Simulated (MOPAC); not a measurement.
# A workflow on C2H7BFN (SMILES CBC(N)F), part 2 of 4

MOPAC 23.2.5.

## Step 4: The charge distribution at PM6-DH2 (run 3)

Input file job.mop:

```
PM6-DH2 DISP 1SCF DENSITY MULLIK AUX(PRECISION=6) THREADS=1
PM6-DH2 properties

C -1.452038 1 -0.525507 1 0.627542 1
B -0.086475 1 0.152761 1 0.944367 1
C 0.812470 1 0.691994 1 -0.262109 1
N 0.874769 1 -0.180479 1 -1.432652 1
F 2.090241 1 0.919048 1 0.228856 1
H -2.260720 1 -0.006489 1 1.148102 1
H -1.419285 1 -1.550523 1 1.012337 1
H -1.682059 1 -0.565213 1 -0.439955 1
H 0.272666 1 0.330279 1 2.058843 1
H 0.416905 1 1.701956 1 -0.549275 1
H 1.212671 1 -1.112071 1 -1.211432 1
H 1.460832 1 0.194264 1 -2.174332 1
```

On the command line:

```
$ mopac job.mop
```

job.out:

```text
MOPAC v23.2.5
PM6-DH2 CALCULATION RESULTS

 *  PM6-DH2    - CORRECT DISPERSION AND HYDROGEN BOND TERMS USING PM6-DH2
 *  1SCF       - DO 1 SCF AND THEN STOP
 *  THREADS=1  - MULTI-THREADING NOT USED
 *  AUX        - OUTPUT AUXILIARY INFORMATION
 *  DENSITY    - FINAL DENSITY MATRIX TO BE PRINTED
 *  DISP       - PRINT DISPERSION AND HYDROGEN BOND ENERGIES
 *  MULLIK     - THE MULLIKEN ANALYSIS TO BE PERFORMED
PM6-DH2 DISP 1SCF DENSITY MULLIK AUX(PRECISION=6) THREADS=1
 PM6-DH2 properties

   ATOM   CHEMICAL          X               Y               Z
  NUMBER   SYMBOL      (ANGSTROMS)     (ANGSTROMS)     (ANGSTROMS)

     1       C         -1.45203800  *  -0.52550700  *   0.62754200  *
     2       B         -0.08647500  *   0.15276100  *   0.94436700  *
     3       C          0.81247000  *   0.69199400  *  -0.26210900  *
     4       N          0.87476900  *  -0.18047900  *  -1.43265200  *
     5       F          2.09024100  *   0.91904800  *   0.22885600  *
     6       H         -2.26072000  *  -0.00648900  *   1.14810200  *
     7       H         -1.41928500  *  -1.55052300  *   1.01233700  *
     8       H         -1.68205900  *  -0.56521300  *  -0.43995500  *
     9       H          0.27266600  *   0.33027900  *   2.05884300  *
    10       H          0.41690500  *   1.70195600  *  -0.54927500  *
    11       H          1.21267100  *  -1.11207100  *  -1.21143200  *
    12       H          1.46083200  *   0.19426400  *  -2.17433200  *

          CARTESIAN COORDINATES

    NO.       ATOM           X           Y           Z

     1         C         -1.4520     -0.5255      0.6275
     2         B         -0.0865      0.1528      0.9444
     3         C          0.8125      0.6920     -0.2621
     4         N          0.8748     -0.1805     -1.4327
     5         F          2.0902      0.9190      0.2289
     6         H         -2.2607     -0.0065      1.1481
     7         H         -1.4193     -1.5505      1.0123
     8         H         -1.6821     -0.5652     -0.4400
     9         H          0.2727      0.3303      2.0588
    10         H          0.4169      1.7020     -0.5493
    11         H          1.2127     -1.1121     -1.2114
    12         H          1.4608      0.1943     -2.1743

           Empirical Formula: C2 H7 N B F  =    12 atoms

      MOLECULAR POINT GROUP   :   C1

      RHF CALCULATION, NO. OF DOUBLY OCCUPIED LEVELS = 15

 -------------------------------------------------------------------------------
 PM6-DH2 DISP 1SCF DENSITY MULLIK AUX(PRECISION=6) THREADS=1
 PM6-DH2 properties

     1SCF WAS SPECIFIED, SO BFGS WAS NOT USED
     SCF FIELD WAS ACHIEVED

                              PM6-DH2 CALCULATION

          FINAL HEAT OF FORMATION =        -52.32689 KCAL/MOL =    -218.93572 KJ/MOL

          TOTAL ENERGY            =     -24127.37331 KCAL/MOL = ELECTRONIC ENERGY + CORE-CORE REPULSION
          ENERGY OF ATOMS         =      24075.62376 KCAL/MOL
                              SUM =        -51.74955 KCAL/MOL
          DISPERSION ENERGY       =         -0.57734 KCAL/MOL
                              SUM =        -52.32689 KCAL/MOL = FINAL HEAT OF FORMATION

          TOTAL ENERGY            =      -1046.26193 EV
          ELECTRONIC ENERGY       =      -3270.46834 EV
          CORE-CORE REPULSION     =       2224.20641 EV
          COSMO AREA              =        118.03 SQUARE ANGSTROMS
          COSMO VOLUME            =        104.10 CUBIC ANGSTROMS

          IONIZATION POTENTIAL    =         10.082269 EV
          HOMO LUMO ENERGIES (EV) =        -10.082 -0.049
          NO. OF FILLED LEVELS    =         15
          MOLECULAR WEIGHT        =         74.8924         POINT GROUP:  C1

          MOLECULAR DIMENSIONS (Angstroms)

            Atom       Atom       Distance
            H    12    H     6     4.99288
            F     5    H     8     3.31560
            H    10    H     7     2.83921

          SCF CALCULATIONS        =          1

          WALL-CLOCK TIME         =      0.012 SECONDS
          COMPUTATION TIME        =      0.014 SECONDS

   ATOM   CHEMICAL          X               Y               Z
  NUMBER   SYMBOL      (ANGSTROMS)     (ANGSTROMS)     (ANGSTROMS)

     1       C         -1.45203800  *  -0.52550700  *   0.62754200  *
     2       B         -0.08647500  *   0.15276100  *   0.94436700  *
     3       C          0.81247000  *   0.69199400  *  -0.26210900  *
     4       N          0.87476900  *  -0.18047900  *  -1.43265200  *
     5       F          2.09024100  *   0.91904800  *   0.22885600  *
     6       H         -2.26072000  *  -0.00648900  *   1.14810200  *
     7       H         -1.41928500  *  -1.55052300  *   1.01233700  *
     8       H         -1.68205900  *  -0.56521300  *  -0.43995500  *
     9       H          0.27266600  *   0.33027900  *   2.05884300  *
    10       H          0.41690500  *   1.70195600  *  -0.54927500  *
    11       H          1.21267100  *  -1.11207100  *  -1.21143200  *
    12       H          1.46083200  *   0.19426400  *  -2.17433200  *

                             CARTESIAN COORDINATES

   1    C       -1.452038000    -0.525507000     0.627542000
   2    B       -0.086475000     0.152761000     0.944367000
   3    C        0.812470000     0.691994000    -0.262109000
   4    N        0.874769000    -0.180479000    -1.432652000
   5    F        2.090241000     0.919048000     0.228856000
   6    H       -2.260720000    -0.006489000     1.148102000
   7    H       -1.419285000    -1.550523000     1.012337000
   8    H       -1.682059000    -0.565213000    -0.439955000
   9    H        0.272666000     0.330279000     2.058843000
  10    H        0.416905000     1.701956000    -0.549275000
  11    H        1.212671000    -1.112071000    -1.211432000
  12    H        1.460832000     0.194264000    -2.174332000

           Empirical Formula: C2 H7 N B F  =    12 atoms

      MOLECULAR POINT GROUP   :   C1

                  EIGENVALUES
 -40.34762 -31.03269 -24.88690 -22.91662 -17.92054 -16.99122 -16.32209 -15.79309
 -15.25354 -14.08114 -13.84004 -13.23865 -11.57458 -10.87517 -10.08227  -0.04947
   2.16896   3.02261   3.39153   4.11084   5.17174   5.50185   5.75573   5.95625
   6.09505   6.72333   7.02803

              NET ATOMIC CHARGES AND DIPOLE CONTRIBUTIONS

  ATOM NO.   TYPE          CHARGE      No. of ELECS.   s-Pop       p-Pop
    1          C          -0.624000        4.6240     1.09366     3.53034
    2          B           0.205751        2.7942     1.10741     1.68684
    3          C           0.064346        3.9357     1.14819     2.78746
    4          N          -0.529380        5.5294     1.57895     3.95043
    5          F          -0.272675        7.2727     1.97385     5.29883
    6          H           0.172900        0.8271     0.82710
    7          H           0.176985        0.8230     0.82301
    8          H           0.178702        0.8213     0.82130
    9          H           0.051830        0.9482     0.94817
   10          H           0.135165        0.8648     0.86484
   11          H           0.219899        0.7801     0.78010
   12          H           0.220477        0.7795     0.77952
 DIPOLE           X         Y         Z       TOTAL
 POINT-CHG.    -1.806    -0.395     0.325     1.877
 HYBRID         1.037    -0.160    -0.357     1.108
 SUM           -0.769    -0.555    -0.033     0.949

                     DENSITY MATRIX IS

               S  C  1   PX  C  1   PY  C  1   PZ  C  1    S  B  2   PX  B  2
 ------------------------------------------------------------------------------
  S  C    1   1.093660
 PX  C    1   0.016715   1.168231
 PY  C    1   0.015024   0.005530   1.166525
 PZ  C    1  -0.008661   0.004031  -0.000552   1.195585
  S  B    2   0.254696   0.439557   0.226155   0.073146   1.107410
 PX  B    2  -0.377382  -0.451526  -0.369472  -0.126464   0.034089   0.624852
 PY  B    2  -0.186942  -0.356743   0.093126  -0.061633   0.017225   0.257847
 PZ  B    2  -0.099625  -0.154942  -0.078948   0.065519   0.093202   0.042488
  S  C    3  -0.019644  -0.039332  -0.029449   0.018936   0.270830   0.257992
 PX  C    3   0.005306   0.008858   0.006536  -0.005371  -0.221069  -0.100377
 PY  C    3   0.007081   0.028452   0.001998  -0.001488  -0.197530  -0.207568
 PZ  C    3  -0.025172  -0.067540  -0.030901   0.015457   0.339081   0.314732
  S  N    4  -0.014979  -0.012925   0.002755   0.009544  -0.015552   0.002235
 PX  N    4   0.010672  -0.001329   0.008912  -0.003545   0.010573   0.015889
 PY  N    4  -0.001364  -0.010074   0.001373  -0.001991   0.006955   0.011081
 PZ  N    4  -0.003095  -0.007174   0.011712  -0.001509  -0.019941   0.015891
  S  F    5   0.006116   0.009132   0.006151   0.000800   0.001486   0.004866
 PX  F    5  -0.037828  -0.057673  -0.039969  -0.002594   0.054708   0.004437
 PY  F    5  -0.008987  -0.015198  -0.011355  -0.001646   0.031158   0.010266
 PZ  F    5   0.001001   0.003758  -0.001693   0.001477  -0.034756  -0.006548
  S  H    6   0.495211  -0.614294   0.396091   0.401717  -0.004926  -0.089828
  S  H    7   0.488516   0.020960  -0.778754   0.296143   0.000540   0.045110
  S  H    8   0.500134  -0.166532  -0.023164  -0.825355   0.013545  -0.008005
  S  H    9  -0.036357  -0.075880  -0.039276  -0.033124   0.614688   0.234070
  S  H   10   0.007210   0.023906  -0.011621   0.002287  -0.021485  -0.072827
  S  H   11   0.006587   0.013295   0.000331  -0.004682  -0.008680  -0.010994
  S  H   12   0.007571   0.002266  -0.005524  -0.007500   0.054461   0.032156

              PY  B  2   PZ  B  2    S  C  3   PX  C  3   PY  C  3   PZ  C  3
 ------------------------------------------------------------------------------
 PY  B    2   0.225129
 PZ  B    2   0.019791   0.836858
  S  C    3   0.166618  -0.366070   1.148193
 PX  C    3  -0.140731   0.295083  -0.103857   0.825585
 PY  C    3   0.074692   0.239118   0.019265  -0.029581   1.021181
 PZ  C    3   0.154049  -0.332702   0.072422  -0.110055  -0.132648   0.940695
  S  N    4  -0.029454   0.022931   0.140990  -0.009212  -0.229779  -0.313322
 PX  N    4  -0.006405   0.005960   0.060838   0.251240  -0.021347  -0.010943
 PY  N    4  -0.025036   0.009650   0.264049   0.060502  -0.200691  -0.395675
 PZ  N    4  -0.077088   0.015783   0.383255   0.110795  -0.409077  -0.437628
  S  F    5  -0.000028  -0.009753   0.047031   0.162081   0.026435   0.058214
 PX  F    5   0.049244  -0.033158  -0.320063  -0.704066  -0.131588  -0.294105
 PY  F    5   0.013560  -0.025797  -0.073664  -0.139686   0.072134  -0.029585
 PZ  F    5   0.005171   0.032126  -0.142244  -0.304191  -0.027247   0.000128
  S  H    6   0.118843   0.017494   0.023501  -0.012997  -0.027004   0.033787
  S  H    7  -0.163469   0.011986   0.029617  -0.017004   0.001139   0.022996
  S  H    8   0.008748  -0.028857  -0.020824   0.009693   0.010846  -0.026765
  S  H    9   0.116531   0.720723  -0.048025   0.067639   0.057496  -0.046256
  S  H   10   0.122607   0.014836   0.530974  -0.247081   0.736539  -0.240322
  S  H   11  -0.000264  -0.002326   0.008497   0.013736   0.047302   0.054343
  S  H   12   0.034529  -0.065951   0.011296   0.016456   0.035627   0.065760

               S  N  4   PX  N  4   PY  N  4   PZ  N  4    S  F  5   PX  F  5
 ------------------------------------------------------------------------------
  S  N    4   1.578948
 PX  N    4  -0.305854   1.619322
 PY  N    4  -0.023483   0.030061   1.155783
 PZ  N    4  -0.114985   0.155494  -0.032929   1.175326
  S  F    5   0.011813  -0.035203   0.001315  -0.005407   1.973845
 PX  F    5  -0.058947   0.146283   0.013808   0.056560   0.120938   1.423159
 PY  F    5   0.024283   0.040301   0.026200   0.059159   0.021543  -0.102449
 PZ  F    5   0.023703   0.077106   0.050617   0.075564   0.046191  -0.215937
  S  H    6   0.008858   0.001511   0.002749   0.010152   0.000297   0.001058
  S  H    7  -0.005282  -0.005584  -0.004505  -0.011699  -0.001025   0.013060
  S  H    8   0.005479  -0.016363  -0.000863   0.003923   0.000885  -0.009764
  S  H    9   0.035370  -0.013647   0.019509   0.037385  -0.006772   0.024565
  S  H   10  -0.023633   0.010592  -0.014216   0.004910   0.006854   0.043370
  S  H   11   0.434872   0.330280  -0.765233   0.226315  -0.004366   0.036862
  S  H   12   0.434295   0.538398   0.335172  -0.583420  -0.005310   0.044177

              PY  F  5   PZ  F  5    S  H  6    S  H  7    S  H  8    S  H  9
 ------------------------------------------------------------------------------
 PY  F    5   1.971557
 PZ  F    5  -0.042541   1.904113
  S  H    6   0.001208  -0.002626   0.827100
  S  H    7   0.003358   0.002397   0.052650   0.823015
  S  H    8  -0.003516   0.000329   0.028852   0.035198   0.821298
  S  H    9  -0.004383   0.018147  -0.004145   0.000937   0.057906   0.948170
  S  H   10  -0.057854   0.031782  -0.016879   0.019084   0.006189   0.029565
  S  H   11  -0.009640  -0.004448  -0.003931   0.003259   0.006745  -0.001667
  S  H   12  -0.006017  -0.004328  -0.003477   0.006468  -0.001428  -0.033976

               S  H 10    S  H 11    S  H 12
 ------------------------------------------
  S  H   10   0.864835
  S  H   11   0.089176   0.780101
  S  H   12  -0.005047  -0.035115   0.779523

          ATOMIC ORBITAL ELECTRON POPULATIONS

     Atom    s        px        py        pz
    1  C   1.09366   1.16823   1.16652   1.19558
    2  B   1.10741   0.62485   0.22513   0.83686
    3  C   1.14819   0.82559   1.02118   0.94070
    4  N   1.57895   1.61932   1.15578   1.17533
    5  F   1.97385   1.42316   1.97156   1.90411
    6  H   0.82710
    7  H   0.82301
    8  H   0.82130
    9  H   0.94817
   10  H   0.86484
   11  H   0.78010
   12  H   0.77952

           MULLIKEN POPULATION ANALYSIS

        MULLIKEN POPULATIONS AND CHARGES

      NO.  ATOM   POPULATION      CHARGE
        1    C     4.806706     -0.806706
        2    B     2.711450      0.288550
        3    C     3.987133      0.012867
        4    N     5.677203     -0.677203
        5    F     7.280714     -0.280714
        6    H     0.786748      0.213252
        7    H     0.783671      0.216329
        8    H     0.773012      0.226988
        9    H     0.923064      0.076936
       10    H     0.827818      0.172182
       11    H     0.721472      0.278528
       12    H     0.721009      0.278991

 *                    *
 * JOB ENDED NORMALLY *
 *                    *

 TOTAL JOB TIME:             0.02 SECONDS

 == MOPAC DONE ==
```

Wall time 0.04 s (1 thread of Arm Neoverse N1, shared host).

Atomic charges (e):

| atom | program's own | Mulliken |
| --- | --- | --- |
| C1 | -0.624 | -0.807 |
| B2 | +0.206 | +0.289 |
| C3 | +0.064 | +0.013 |
| N4 | -0.529 | -0.677 |
| F5 | -0.273 | -0.281 |
| H6 | +0.173 | +0.213 |
| H7 | +0.177 | +0.216 |
| H8 | +0.179 | +0.227 |
| H9 | +0.052 | +0.077 |
| H10 | +0.135 | +0.172 |
| H11 | +0.220 | +0.279 |
| H12 | +0.220 | +0.279 |

(Part 2 of 4 ends here.)
